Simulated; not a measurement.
# interstitial Ti in Si: molecular dynamics, part 3 of 3

The plan is to see whether the interstitial stays in its void or moves on. The start is relaxed first. Runs: 170 steps of 2 fs under a Langevin thermostat at 600 K; 200 steps of 3 fs at constant energy, with velocities drawn for 840 K. The host cell (diamond) has 16 atoms; the extra atom is the last.

DFT PBEsol, plane waves, PAW, scalar-relativistic, no spin polarisation.

## 11. Snapshots as a file

Extended XYZ, with forces in eV/Å:

```xyz
17
Lattice="0.000 5.430 5.430 5.430 0.000 5.430 5.430 5.430 0.000" Properties=species:S:1:pos:R:3:forces:R:3 pbc="T T T" time_fs=99.0 T=764 dE=0.1633
Si   -0.022   -0.118    0.157   -0.168    0.700   -0.331
Si    1.676    1.210    1.386   -2.151    0.811   -0.371
Si    2.763    2.544   -0.093   -1.031    1.181    0.050
Si    3.952    3.910    1.374    1.690   -1.321   -0.145
Si    2.761   -0.098    2.752    0.329   -2.475   -0.007
Si    4.081    1.030    4.051    1.596    0.413    0.688
Si    5.496    2.217    2.654   -0.384   -0.087   -0.979
Si    6.620    3.740    3.956    0.602    0.813    0.968
Si    0.135    2.626    2.697    1.479   -0.744    0.643
Si    1.391    4.002    4.206    0.617   -0.106   -1.251
Si    3.009    5.301    2.822   -2.147   -0.540    0.605
Si    4.149    6.792    4.061    1.130    0.242   -0.654
Si    2.931    2.494    5.290   -0.314    1.109    1.222
Si    4.418    3.966    6.786   -1.964    1.005   -1.333
Si    5.541    5.447    5.266    0.189   -1.718    0.480
Si    7.147    6.363    6.610   -0.198    1.271    0.717
Ti    6.837    9.262    6.813    0.725   -0.554   -0.302
17
Lattice="0.000 5.430 5.430 5.430 0.000 5.430 5.430 5.430 0.000" Properties=species:S:1:pos:R:3:forces:R:3 pbc="T T T" time_fs=201.0 T=779 dE=0.1294
Si   -0.006    0.028    0.330    0.472   -0.183   -0.625
Si    1.724    1.086    1.622   -0.516    1.702   -1.303
Si    2.810    2.488   -0.121   -0.123   -0.407    1.058
Si    4.073    3.858    1.326   -0.061   -0.116    0.706
Si    2.703   -0.260    3.110    1.388   -0.027    1.356
Si    4.341    1.194    4.088   -0.470    0.414   -0.017
Si    5.569    2.164    2.374   -0.770   -0.939    0.432
Si    6.578    3.517    4.113   -0.172    0.537   -0.060
Si    0.206    2.536    2.701    0.089    1.568   -1.455
Si    1.329    4.041    4.102   -0.481    0.559    0.222
Si    2.755    5.329    2.719    0.179   -1.079   -0.262
Si    4.157    6.761    3.823   -0.297   -0.674    0.991
Si    2.849    2.750    5.215    0.982   -0.865    0.233
Si    4.131    4.172    6.731    0.570   -1.018    0.751
Si    5.452    5.327    5.177    0.061   -0.241    0.428
Si    7.239    6.355    6.342   -0.730    0.970   -0.096
Ti    6.918    9.309    7.002   -0.119   -0.201   -2.361
17
Lattice="0.000 5.430 5.430 5.430 0.000 5.430 5.430 5.430 0.000" Properties=species:S:1:pos:R:3:forces:R:3 pbc="T T T" time_fs=300.0 T=996 dE=-0.3204
Si    0.073    0.014   -0.039    0.310    0.395   -0.998
Si    1.509    1.106    1.640    0.035    0.607   -0.845
Si    2.834    2.376    0.046    0.073   -0.284    0.541
Si    4.242    3.940    1.141   -1.169   -0.218    0.709
Si    2.807   -0.414    3.035    0.024   -0.014    0.019
Si    4.023    1.204    3.906    1.012    0.614    1.126
Si    5.492    2.440    2.599   -0.758   -0.219   -0.116
Si    6.762    3.597    4.174    0.284   -0.200    0.164
Si    0.107    2.434    2.903   -0.894    0.546    0.207
Si    1.560    4.090    3.880   -1.436   -0.746    0.940
Si    2.786    5.375    2.491    0.652   -0.311   -0.986
Si    4.035    6.291    4.164    0.634    1.725   -0.671
Si    3.072    2.855    5.224   -0.629   -0.454    0.096
Si    4.189    3.988    6.912    1.211   -0.874    0.441
Si    5.559    5.122    5.368   -0.076    0.323    0.844
Si    6.896    6.730    6.523    0.462   -0.080   -0.324
Ti    6.898    9.424    6.818    0.266   -0.811   -1.146
17
Lattice="0.000 5.430 5.430 5.430 0.000 5.430 5.430 5.430 0.000" Properties=species:S:1:pos:R:3:forces:R:3 pbc="T T T" time_fs=399.0 T=737 dE=0.2255
Si   -0.003   -0.059   -0.285    1.306   -1.299    1.712
Si    1.563    1.136    1.385   -1.684   -0.213    0.547
Si    2.660    2.500    0.006    0.722    0.693   -1.204
Si    3.990    4.048    1.152    1.940   -1.232   -0.945
Si    3.045   -0.277    2.721   -0.846   -0.210   -0.948
Si    4.112    1.173    3.890   -0.134    1.925    0.983
Si    5.383    2.657    2.810    0.374    0.873   -1.269
Si    6.948    4.052    3.980   -0.210   -1.390    1.012
Si    0.028    2.439    2.708    1.169   -1.217    1.917
Si    1.565    3.928    4.058   -0.662   -0.530   -1.111
Si    2.926    5.270    2.592   -0.796    0.639    2.412
Si    4.080    6.436    4.304    0.658    0.821   -1.107
Si    2.929    2.476    5.406   -0.646   -0.314    0.404
Si    4.302    3.809    6.845   -0.522   -0.335   -0.889
Si    5.611    5.125    5.524   -0.137    1.111   -0.210
Si    6.787    6.547    7.008    0.131    0.775   -0.905
Ti    6.908    9.359    6.737   -0.664   -0.096   -0.399
17
Lattice="0.000 5.430 5.430 5.430 0.000 5.430 5.430 5.430 0.000" Properties=species:S:1:pos:R:3:forces:R:3 pbc="T T T" time_fs=501.0 T=683 dE=0.3341
Si    0.013   -0.383   -0.037   -0.488    2.093   -0.798
Si    1.679    1.238    1.119   -1.864    0.793   -0.665
Si    2.804    2.837   -0.191    1.306   -2.099    0.359
Si    4.025    3.983    1.398    0.288   -0.565    0.931
Si    2.965   -0.023    2.402    0.539   -0.005    1.302
Si    4.131    1.074    3.930    1.304    0.612    1.476
Si    5.552    2.647    2.833   -1.452   -0.968    0.890
Si    6.991    4.246    4.107   -0.798    0.530   -1.303
Si    0.162    2.505    2.504   -0.103   -0.010   -0.035
Si    1.438    3.786    4.087   -0.209   -1.834    0.374
Si    2.772    5.184    2.984    1.213    0.616   -0.512
Si    4.220    6.724    3.994    0.368   -0.069    1.019
Si    2.757    2.099    5.526   -0.317    0.663   -0.328
Si    4.066    3.873    6.583    0.672   -1.916    0.530
Si    5.526    5.215    5.585   -0.663    1.562   -1.714
Si    6.795    6.369    7.068    0.137    1.050   -0.081
Ti    6.924    9.293    6.861    0.066   -0.454   -1.446
17
Lattice="0.000 5.430 5.430 5.430 0.000 5.430 5.430 5.430 0.000" Properties=species:S:1:pos:R:3:forces:R:3 pbc="T T T" time_fs=600.0 T=785 dE=0.1174
Si   -0.040   -0.405   -0.150    0.595    0.789    1.030
Si    1.535    1.216    1.202   -1.956   -0.214   -0.526
Si    2.912    2.515   -0.009    0.369    1.369    0.581
Si    4.234    3.834    1.543   -0.606   -0.522   -0.004
Si    2.873   -0.015    2.461    0.862   -0.410    0.617
Si    3.873    0.896    4.151    1.190    1.023    0.926
Si    5.468    2.352    3.064    0.040    0.381   -0.171
Si    7.026    3.961    4.121   -0.248   -0.276   -0.633
Si    0.203    2.539    2.609   -1.657   -0.736   -0.301
Si    1.388    3.929    3.898    1.378   -0.379    0.857
Si    2.696    5.333    2.597    1.727   -0.895    1.232
Si    4.099    6.616    4.073    0.477    0.353   -2.172
Si    2.894    2.503    5.410   -0.781    0.715    0.022
Si    4.278    3.987    6.658    0.855   -0.224   -0.174
Si    5.647    5.480    5.235   -0.173   -1.242    1.111
Si    6.782    6.651    6.894   -0.758    0.897   -0.800
Ti    6.942    9.281    6.941   -1.315   -0.627   -1.597
```

On run 2: The temperature starts at 840 K and averages 772 K in the second half, where it ranges from 491 to 1038 K. The total energy strays from its start by at most 1.08 meV/atom, 1.2 % of the mean kinetic energy, so a step of 3 fs is short enough over this time. The atom that moves most swings out by 1.17 Å (the median distance to the nearest neighbour, bonds to H left out, is 2.30 Å), and none ends a neighbour distance from its start. The interstitial Ti17 strays up to 0.50 Å from where this run began and ends 0.44 Å from it (the host's drift taken out), so it has kept its site.

## 12. Outcome

What follows sums up all 3 parts.

| quantity | value |
| --- | --- |
| relaxation of the start | 11 moves, 3.225 eV lower |
| run 1: length | 170 steps of 2 fs |
| run 1: temperature, first and last step | 565 and 436 K |
| run 1: temperature, second half | mean 594 K, from 406 to 839 K |
| run 1: potential energy, second half | +73 meV/atom from this run's first step |
| run 1: mean square displacement, second half | Si 0.074, Ti 0.044 Å² |
| run 2: length | 200 steps of 3 fs |
| run 2: temperature, first and last step | 840 and 785 K |
| run 2: temperature, second half | mean 772 K, from 491 to 1038 K |
| run 2: potential energy, second half | +9 meV/atom from this run's first step |
| run 2: largest change of the total energy | 1.08 meV/atom |
| run 2: mean square displacement, second half | Si 0.121, Ti 0.058 Å² |

**Reading.** Mean temperatures of the second halves: 594 K, 772 K. In the last run: the interstitial Ti17 strays up to 0.50 Å from where this run began and ends 0.44 Å from it (the host's drift taken out), so it has kept its site. 600 fs on 17 atoms is far too short and small for converged averages. The settings are cheap ones for dynamics (low accuracy level or one k-point).

Wall time of the runs with 17 atoms in the input: PBEsol relaxation, 65 s; PBEsol dynamics run (2 runs), 13 to 17 min each. They ran on one thread of Arm Neoverse V2. Launch command: `dft run input.yaml --threads 1 --pin off --max-ram 3072MiB --backend cpu --events-out ev --progress --plain --runs-dir out`. Each time covers all that its run computed. The machines were shared, and the program was a development build.
